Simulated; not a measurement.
# GeSiH4O2 (SMILES [OH][Ge][O][SiH3]): a chain of runs

Aim: a series of 51 runs (r2SCAN/def2-SVP, U-r2SCAN/def2-SVP, PBE/def2-SVP, UPBE/def2-SVP, B3LYP/def2-SVP, UB3LYP/def2-SVP, HF/def2-SVP, UHF/def2-SVP, and more) of GeH4O2Si and its partners. 

Program for the calculation: unnamed code.

### Step 1. Starting point

GeSiH4O2 has 8 atoms, charge 0, and is taken as a singlet. As SMILES, `[OH][Ge][O][SiH3]`. The shape is that of a PBE0-D4/def2-TZVP optimisation. This is one conformer, not always the lowest. The run starts from this shape.

Bond lengths: O1–Ge2 1.774 Å, Ge2–O3 1.800 Å, O3–Si4 1.640 Å, O1–H5 0.964 Å, Si4–H6 1.486 Å, Si4–H7 1.490 Å, Si4–H8 1.486 Å. Angles: O1–Ge2–O3 96.3°, Ge2–O3–Si4 137.6°, Ge2–O1–H5 112.5°, O3–Si4–H6 109.6°, O3–Si4–H7 110.8°, O3–Si4–H8 109.6°, H6–Si4–H7 108.8°, H6–Si4–H8 109.2°, H7–Si4–H8 108.8°.

### Step 2. A geometry optimisation at r2SCAN/def2-SVP (paw set gaussian, start density atoms) (run 1)

molecule.yaml

```yaml
basis:
  gaussian: {orbitals: def2-SVP}
crystal:
  periodic: [false, false, false]
  atoms:
    - {symbol: O, position_ang: [1.410100, 2.505300, 0.149500]}
    - {symbol: Ge, position_ang: [1.623900, 0.902600, -0.581400]}
    - {symbol: O, position_ang: [0.084300, 0.200200, 0.031000]}
    - {symbol: Si, position_ang: [-0.715100, -1.229100, -0.056600]}
    - {symbol: H, position_ang: [0.587200, 2.577300, 0.646600]}
    - {symbol: H, position_ang: [-2.046000, -1.018000, -0.682500]}
    - {symbol: H, position_ang: [0.048600, -2.214700, -0.872700]}
    - {symbol: H, position_ang: [-0.900800, -1.780800, 1.310300]}
total_charge: 0
hamiltonian: {xc: r2scan}
relax: {}
```

Started as:

```sh
$ dft run molecule.yaml --threads 1 --pin off --max-ram 3480MiB --events-out events.jsonl --progress --plain --runs-dir runs
```

What it wrote:

```text
Warning: RAYON_NUM_THREADS=1 ignored (pool sized by the plan → 1); use --threads N
The last accepted step is kept in runs//last_step.txt (removed where the run ends without a failure and the disk answers)
[... 18 lines left out ...]
1065 factors; their error is unknown
[... 5 lines left out ...]
1065 factors; their error is unknown
[... 5 lines left out ...]
1065 factors; their error is unknown
[... 6 lines left out ...]
1065 factors; their error is unknown
[... 5 lines left out ...]
1065 factors; their error is unknown
[... 4 lines left out ...]
1065 factors; their error is unknown
[... 4 lines left out ...]
Total energy: -68541.44219365 eV, -2518.8515415586 hartree
[... 8 lines left out ...]
Dipole moment:    -0.089733    -0.127311     0.002840 e Å
```

It took 34 s on 1 thread of Intel Xeon Platinum 8259CL at 2.50GHz (Skylake/Cascade Lake), shared host; peak memory 0.16 GiB.

Steps, from the record of the run:

| step | energy from the first frame kept (eV) | largest force (eV/Å) |
| --- | --- | --- |
| 1 | 0.0000 | 0.7388 |
| 2 | -0.0120 | 0.4289 |
| 3 | -0.0156 | 0.0632 |
| 4 | -0.0158 | 0.0275 |
| 5 | -0.0158 | 0.0222 |
| 6 | -0.0159 | 0.0058 |

After the run. Bond lengths: O1–Ge2 1.779 Å, Ge2–O3 1.808 Å, O3–Si4 1.666 Å, O1–H5 0.972 Å, Si4–H6 1.492 Å, Si4–H7 1.497 Å, Si4–H8 1.492 Å. Angles: O1–Ge2–O3 95.4°, Ge2–O3–Si4 138.2°, Ge2–O1–H5 111.2°, O3–Si4–H6 109.7°, O3–Si4–H7 111.1°, O3–Si4–H8 109.7°, H6–Si4–H7 108.7°, H6–Si4–H8 108.9°, H7–Si4–H8 108.7°.

### Step 3. The doublet cation: a geometry optimisation at U-r2SCAN/def2-SVP (paw set gaussian, start density atoms) (run 2)

job.yaml

```yaml
crystal:
  periodic: [false, false, false]
  atoms:
    - symbol: O
      position_ang: [1.410100, 2.505300, 0.149500]
    - symbol: Ge
      position_ang: [1.623900, 0.902600, -0.581400]
    - symbol: O
      position_ang: [0.084300, 0.200200, 0.031000]
    - symbol: Si
      position_ang: [-0.715100, -1.229100, -0.056600]
    - symbol: H
      position_ang: [0.587200, 2.577300, 0.646600]
    - symbol: H
      position_ang: [-2.046000, -1.018000, -0.682500]
    - symbol: H
      position_ang: [0.048600, -2.214700, -0.872700]
    - symbol: H
      position_ang: [-0.900800, -1.780800, 1.310300]
basis:
  gaussian: {orbitals: def2-SVP}
total_charge: 1
magnetization: {spin_polarized: true, initial_magnetization: 1}
hamiltonian: {xc: r2scan}
relax: {}
```

Started as:

```sh
$ dft run job.yaml --threads 1 --pin off --max-ram 3480MiB --events-out events.jsonl --progress --plain --runs-dir runs
```

What it wrote:

```text
Warning: RAYON_NUM_THREADS=1 ignored (pool sized by the plan → 1); use --threads N
[... 20 lines left out ...]
1065 factors; their error is unknown
[... 24 lines left out ...]
1065 factors; their error is unknown
[... 24 lines left out ...]
1065 factors; their error is unknown
[... 24 lines left out ...]
1065 factors; their error is unknown
[... 24 lines left out ...]
1065 factors; their error is unknown
[... 11 lines left out ...]
1065 factors; their error is unknown
[... 5 lines left out ...]
1065 factors; their error is unknown
[... 6 lines left out ...]
1065 factors; their error is unknown
[... 5 lines left out ...]
1065 factors; their error is unknown
[... 5 lines left out ...]
1065 factors; their error is unknown
[... 4 lines left out ...]
1065 factors; their error is unknown
[... 4 lines left out ...]
Total energy: -68532.10480103 eV, -2518.5083987089 hartree
[... 8 lines left out ...]
Dipole moment:    -0.146255    -0.165804    -0.023930 e Å
```

Run time: 3.8 min. Hardware: 1 thread of Intel Xeon Platinum 8259CL at 2.50GHz (Skylake/Cascade Lake), shared host; peak memory 0.24 GiB.

Step by step:

| step | energy from the first frame kept (eV) | largest force (eV/Å) |
| --- | --- | --- |
| 1 | 0.0000 | 2.8572 |
| 2 | -0.2361 | 1.9937 |
| 3 | -0.3330 | 1.2388 |
| 4 | -0.3670 | 0.8133 |
| 5 | -0.3809 | 0.1355 |
| 6 | -0.3839 | 0.1362 |
| 7 | -0.3845 | 0.0625 |
| 8 | -0.3848 | 0.0494 |
| 9 | -0.3856 | 0.0221 |
| 10 | -0.3860 | 0.0506 |
| 11 | -0.3863 | 0.2746 |
| 12 | -0.3874 | 0.1803 |
| 13 | -0.3908 | 0.1985 |
| 14 | -0.3919 | 0.3506 |
| 15 | -0.3937 | 0.2000 |
| 16 | -0.3699 | 0.5364 |
| 17 | -0.3992 | 0.0651 |
| 18 | -0.4003 | 0.0085 |
| 19 | -0.3969 | 0.5599 |
| 20 | -0.4005 | 0.1749 |
| 21 | -0.4009 | 0.0613 |
| 22 | -0.4012 | 0.0415 |
| 23 | -0.4013 | 0.0096 |
| 24 | -0.4013 | 0.0077 |

After the run. Bond lengths: O1–Ge2 1.733 Å, Ge2–O3 1.729 Å, O3–Si4 1.746 Å, O1–H5 0.978 Å, Si4–H6 1.489 Å, Si4–H7 1.481 Å, Si4–H8 1.481 Å. Angles: O1–Ge2–O3 114.3°, Ge2–O3–Si4 148.1°, Ge2–O1–H5 116.0°, O3–Si4–H6 100.0°, O3–Si4–H7 107.1°, O3–Si4–H8 107.1°, H6–Si4–H7 113.5°, H6–Si4–H8 113.5°, H7–Si4–H8 114.3°.

Runs 3 to 8 aren't shown in full; the table further down has their settings and results.

### Step 4. The doublet cation: a single-point energy at UPBE/def2-SVP (paw set gaussian, start density atoms) (run 9)

job.yaml

```yaml
crystal:
  periodic: [false, false, false]
  atoms:
    - {symbol: O, position_ang: [1.512196, 2.615172, 0.195096]}
    - {symbol: Ge, position_ang: [1.603165, 0.887047, 0.289511]}
    - {symbol: O, position_ang: [0.100406, 0.078839, 0.007383]}
    - {symbol: Si, position_ang: [-0.773607, -1.427597, -0.109974]}
    - {symbol: H, position_ang: [0.630485, 2.987540, -0.008038]}
    - {symbol: H, position_ang: [-2.133003, -0.913078, -0.431800]}
    - {symbol: H, position_ang: [-0.159232, -2.201646, -1.212705]}
    - {symbol: H, position_ang: [-0.688210, -2.083476, 1.214727]}
basis:
  gaussian: {orbitals: def2-SVP}
hamiltonian: {xc: {name: PBE}}
magnetization: {spin_polarized: true, initial_magnetization: 1}
total_charge: 1
```

Started as:

```sh
$ dft run job.yaml --threads 1 --pin off --max-ram 3480MiB --events-out events.jsonl --progress --plain --runs-dir runs
```

What it wrote:

```text
Warning: RAYON_NUM_THREADS=1 ignored (pool sized by the plan → 1); use --threads N
Functional definition: PBE
  name "PBE"
  parameter kappa = 0.804
  parameter beta = 0.06672455060314922
  exchange = pbe_x(kappa = kappa, mu = beta*pi^2/3)
  correlation = pbe_c(beta = beta)
1065 factors; their error is unknown
mean field evaluation 1: about -68492.1791 eV, gradient 8.2e1 eV
mean field evaluation 2: about -68317.6649 eV, gradient 1.9e2 eV
mean field evaluation 4: about -68510.9184 eV, gradient 3.9e1 eV
mean field evaluation 8: about -68518.1703 eV, gradient 3.1e-1 eV
mean field evaluation 16: about -68518.0965 eV, gradient 2.1e-3 eV
mean field evaluation 32: about -68517.9965 eV, gradient 3.4e0 eV
mean field -68518.09652135 eV, -2517.9936039258 hartree, gradient 1.3e-5 eV, S^2 0.752626; 2 other end points of the search recorded, 0 dependent functions left out
reference -68518.09655833 eV, -2517.9936052847 hartree; 33, 32 occupied and 65, 66 virtual orbitals, 1065 factors
Total energy: -68518.09655833 eV, -2517.9936052847 hartree
```

Wall time 5.7 s (1 thread of Intel Xeon Platinum 8259CL at 2.50GHz (Skylake/Cascade Lake), shared host); peak memory 0.16 GiB.

Runs 10 to 51 aren't shown in full; the table further down has their settings and results.

### Step 5. GeOH: a single-point energy at U-r2SCAN/def2-SVP (paw set gaussian, start density atoms) (run 52)

run.yaml

```yaml
crystal:
  periodic: [false, false, false]
  atoms:
    - {symbol: O, position_ang: [1.406627, 2.504870, 0.151319]}
    - {symbol: Ge, position_ang: [1.631930, 0.890221, -0.590686]}
    - {symbol: H, position_ang: [0.582643, 2.590109, 0.654067]}
basis:
  gaussian:
    orbitals: def2-SVP
magnetization:
  spin_polarized: true
  initial_magnetization: 1
hamiltonian:
  xc: r2scan
```

Started as:

```sh
$ dft run run.yaml --threads 1 --pin off --max-ram 3480MiB --events-out events.jsonl --progress --plain --runs-dir runs
```

What it wrote:

```text
Warning: RAYON_NUM_THREADS=1 ignored (pool sized by the plan → 1); use --threads N
Functional definition: r2SCAN
  name "r2SCAN"
  parameter k0 = 0.174
  parameter k1 = 0.065
  parameter a1 = 4.9479
  exchange = r2scan_x(k0 = k0, k1 = k1, a1 = a1)
  correlation = r2scan_c
552 factors; their error is unknown
mean field evaluation 1: about -58565.7211 eV, gradient 3.8e1 eV
mean field evaluation 2: about -58488.2070 eV, gradient 1.2e2 eV
mean field evaluation 4: about -58570.7906 eV, gradient 3.6e0 eV
mean field evaluation 8: about -58570.8514 eV, gradient 5.6e-2 eV
mean field evaluation 16: about -58570.8514 eV, gradient 6.3e-5 eV
mean field evaluation 32: about -58570.4744 eV, gradient 4.8e-1 eV
mean field -58570.85141708 eV, -2152.4390888285 hartree, gradient 1.5e-5 eV, S^2 0.755555; 4 other end points of the search recorded, 0 dependent functions left out
reference -58570.85142571 eV, -2152.4390891458 hartree; 21, 20 occupied and 30, 31 virtual orbitals, 552 factors
Total energy: -58570.85142571 eV, -2152.4390891458 hartree
```

It took 5.4 s on 1 thread of Intel Xeon Platinum 8259CL at 2.50GHz (Skylake/Cascade Lake), shared host; peak memory 0.14 GiB.

### Step 6. Overview of the runs

| run | level | broken bond | task | partner | energy (Eh) | wall time |
| --- | --- | --- | --- | --- | --- | --- |
| 1 | r2SCAN/def2-SVP (paw set gaussian, start density atoms) | – | optimise | base | -2518.851542 | 34 s |
| 2 | U-r2SCAN/def2-SVP (paw set gaussian, start density atoms) | – | optimise | cation | -2518.508399 | 3.8 min |
| 3 | U-r2SCAN/def2-SVP (paw set gaussian, start density atoms) | – | optimise | anion | -2518.855482 | 3.7 min |
| 4 | U-r2SCAN/def2-SVP (paw set gaussian, start density atoms) | (7, 4) | optimise | fragment | -2518.205414 | 79 s |
| 5 | U-r2SCAN/def2-SVP (paw set gaussian, start density atoms) | (5, 1) | optimise | fragment | -2518.173794 | 93 s |
| 6 | U-r2SCAN/def2-SVP (paw set gaussian, start density atoms) | (3, 2) | optimise | fragment | -366.236829 | 68 s |
| 7 | U-r2SCAN/def2-SVP (paw set gaussian, start density atoms) | (3, 2) | optimise | fragment | -2152.439089 | 15 s |
| 8 | PBE/def2-SVP (paw set gaussian, start density atoms) | – | energy | base | -2518.331879 | 1.8 s |
| 9 | UPBE/def2-SVP (paw set gaussian, start density atoms) | – | energy | cation | -2517.993605 | 5.7 s |
| 10 | UPBE/def2-SVP (paw set gaussian, start density atoms) | – | energy | anion | -2518.331648 | 4.2 s |
| 11 | UPBE/def2-SVP (paw set gaussian, start density atoms) | (7, 4) | energy | fragment | -0.498629 | 0.08 s |
| 12 | UPBE/def2-SVP (paw set gaussian, start density atoms) | (7, 4) | energy | fragment | -2517.689231 | 3.3 s |
| 13 | UPBE/def2-SVP (paw set gaussian, start density atoms) | (5, 1) | energy | fragment | -0.498629 | 0.08 s |
| 14 | UPBE/def2-SVP (paw set gaussian, start density atoms) | (5, 1) | energy | fragment | -2517.658926 | 5.1 s |
| 15 | UPBE/def2-SVP (paw set gaussian, start density atoms) | (3, 2) | energy | fragment | -366.062822 | 2 s |
| 16 | UPBE/def2-SVP (paw set gaussian, start density atoms) | (3, 2) | energy | fragment | -2152.093275 | 2.1 s |
| 17 | B3LYP/def2-SVP (paw set gaussian, start density atoms) | – | energy | base | -2519.028967 | 3.6 s |
| 18 | UB3LYP/def2-SVP (paw set gaussian, start density atoms) | – | energy | cation | -2518.681206 | 6 s |
| 19 | UB3LYP/def2-SVP (paw set gaussian, start density atoms) | – | energy | anion | -2519.028887 | 6.3 s |
| 20 | UB3LYP/def2-SVP (paw set gaussian, start density atoms) | (7, 4) | energy | fragment | -0.501259 | 0.1 s |
| 21 | UB3LYP/def2-SVP (paw set gaussian, start density atoms) | (7, 4) | energy | fragment | -2518.376961 | 5.4 s |
| 22 | UB3LYP/def2-SVP (paw set gaussian, start density atoms) | (5, 1) | energy | fragment | -0.501259 | 0.1 s |
| 23 | UB3LYP/def2-SVP (paw set gaussian, start density atoms) | (5, 1) | energy | fragment | -2518.344279 | 8.4 s |
| 24 | UB3LYP/def2-SVP (paw set gaussian, start density atoms) | (3, 2) | energy | fragment | -366.325865 | 3 s |
| 25 | UB3LYP/def2-SVP (paw set gaussian, start density atoms) | (3, 2) | energy | fragment | -2152.531128 | 1.9 s |
| 26 | HF/def2-SVP (paw set gaussian, start density atoms) | – | energy | base | -2515.964386 | 1.8 s |
| 27 | UHF/def2-SVP (paw set gaussian, start density atoms) | – | energy | cation | -2515.645592 | 5.1 s |
| 28 | UHF/def2-SVP (paw set gaussian, start density atoms) | – | energy | anion | -2515.948471 | 3.6 s |
| 29 | UHF/def2-SVP (paw set gaussian, start density atoms) | (7, 4) | energy | fragment | -0.499278 | 0.04 s |
| 30 | UHF/def2-SVP (paw set gaussian, start density atoms) | (7, 4) | energy | fragment | -2515.340712 | 5.4 s |
| 31 | UHF/def2-SVP (paw set gaussian, start density atoms) | (5, 1) | energy | fragment | -0.499278 | 0.04 s |
| 32 | UHF/def2-SVP (paw set gaussian, start density atoms) | (5, 1) | energy | fragment | -2515.305680 | 18 s |
| 33 | UHF/def2-SVP (paw set gaussian, start density atoms) | (3, 2) | energy | fragment | -365.358683 | 0.99 s |
| 34 | UHF/def2-SVP (paw set gaussian, start density atoms) | (3, 2) | energy | fragment | -2150.475755 | 1.4 s |
| 35 | MP2/def2-SVP (paw set gaussian, start density atoms) | – | energy | base | -2516.649112 | 2.4 s |
| 36 | UMP2/def2-SVP (paw set gaussian, start density atoms) | – | energy | cation | -2516.311583 | 5.4 s |
| 37 | UMP2/def2-SVP (paw set gaussian, start density atoms) | – | energy | anion | -2516.638414 | 3.6 s |
| 39 | UMP2/def2-SVP (paw set gaussian, start density atoms) | (7, 4) | energy | fragment | -2516.004628 | 4.5 s |
| 40 | UHF/def2-SVP (paw set gaussian, start density atoms) | (5, 1) | energy | fragment | -0.499278 | 0.04 s |
| 41 | UMP2/def2-SVP (paw set gaussian, start density atoms) | (5, 1) | energy | fragment | -2515.946296 | 19 s |
| 42 | UMP2/def2-SVP (paw set gaussian, start density atoms) | (3, 2) | energy | fragment | -365.601265 | 1.1 s |
| 43 | UMP2/def2-SVP (paw set gaussian, start density atoms) | (3, 2) | energy | fragment | -2150.858245 | 2.3 s |
| 44 | r2SCAN/def2-SVP (paw set gaussian, start density atoms) | – | energy | base | -2518.851542 | 4.2 s |
| 45 | U-r2SCAN/def2-SVP (paw set gaussian, start density atoms) | – | energy | cation | -2518.508400 | 9.3 s |
| 46 | U-r2SCAN/def2-SVP (paw set gaussian, start density atoms) | – | energy | anion | -2518.855483 | 7.5 s |
| 47 | U-r2SCAN/def2-SVP (paw set gaussian, start density atoms) | (7, 4) | energy | fragment | -0.499209 | 0.3 s |
| 48 | U-r2SCAN/def2-SVP (paw set gaussian, start density atoms) | (7, 4) | energy | fragment | -2518.205414 | 7.8 s |
| 49 | U-r2SCAN/def2-SVP (paw set gaussian, start density atoms) | (5, 1) | energy | fragment | -0.499209 | 0.3 s |
| 50 | U-r2SCAN/def2-SVP (paw set gaussian, start density atoms) | (5, 1) | energy | fragment | -2518.173793 | 7.2 s |
| 51 | U-r2SCAN/def2-SVP (paw set gaussian, start density atoms) | (3, 2) | energy | fragment | -366.236828 | 5.4 s |
| 52 | U-r2SCAN/def2-SVP (paw set gaussian, start density atoms) | (3, 2) | energy | fragment | -2152.439089 | 5.4 s |

### Step 7. Summary of results

| quantity | value |
| --- | --- |
| GeOH, run 52: total energy | -2152.43909 Eh |
| GeOH, run 52: ⟨S²⟩ | 0.756 |
| adiabatic electron affinity (to the doublet anion, shapes relaxed at r2SCAN/def2-SVP, no zero-point term), PBE/def2-SVP | -0.006 eV |
| dissociation energy of the O3–Ge2 bond into doublet SiH3O and doublet GeOH (shapes relaxed at r2SCAN/def2-SVP, no zero-point term), PBE/def2-SVP | 4.783 eV |
| dissociation energy of the H5–O1 bond into doublet H and doublet GeSiH3O2 (shapes relaxed at r2SCAN/def2-SVP, no zero-point term), B3LYP/def2-SVP | 4.991 eV |
| dissociation energy of the O3–Ge2 bond into doublet SiH3O and doublet GeOH (shapes relaxed at r2SCAN/def2-SVP, no zero-point term), MP2/def2-SVP | 5.159 eV |
| dissociation energy of the H7–Si4 bond into doublet H and doublet GeSiH3O2 (shapes relaxed at r2SCAN/def2-SVP, no zero-point term), r2SCAN/def2-SVP | 3.998 eV |
| dissociation energy of the O3–Ge2 bond into doublet SiH3O and doublet GeOH (shapes relaxed at r2SCAN/def2-SVP, no zero-point term), r2SCAN/def2-SVP | 4.779 eV |
| adiabatic ionisation energy (to the doublet cation, shapes relaxed at r2SCAN/def2-SVP, no zero-point term), PBE/def2-SVP | 9.205 eV |
| adiabatic ionisation energy (to the doublet cation, shapes relaxed at r2SCAN/def2-SVP, no zero-point term), HF/def2-SVP | 8.675 eV |

**Reading.** At PBE/def2-SVP: the adiabatic electron affinity (to the doublet anion, shapes relaxed at r2SCAN/def2-SVP, no zero-point term) is −0.01 eV (−0.6 kJ/mol). A negative value puts this state of the anion above the relaxed parent: the electron is not bound at this level, and such a value depends on the basis. At PBE/def2-SVP: the dissociation energy of the O3–Ge2 bond into doublet SiH3O and doublet GeOH (shapes relaxed at r2SCAN/def2-SVP, no zero-point term) is 4.78 eV (110 kcal/mol). At B3LYP/def2-SVP: the dissociation energy of the H5–O1 bond into doublet H and doublet GeSiH3O2 (shapes relaxed at r2SCAN/def2-SVP, no zero-point term) is 4.99 eV (482 kJ/mol). At MP2/def2-SVP: the dissociation energy of the O3–Ge2 bond into doublet SiH3O and doublet GeOH (shapes relaxed at r2SCAN/def2-SVP, no zero-point term) is 5.16 eV (498 kJ/mol). At r2SCAN/def2-SVP: the dissociation energy of the H7–Si4 bond into doublet H and doublet GeSiH3O2 (shapes relaxed at r2SCAN/def2-SVP, no zero-point term) is 4.00 eV (386 kJ/mol). Totals of different functionals can't be ranked against each other. All runs together took 15 min, the longest 3.8 min.
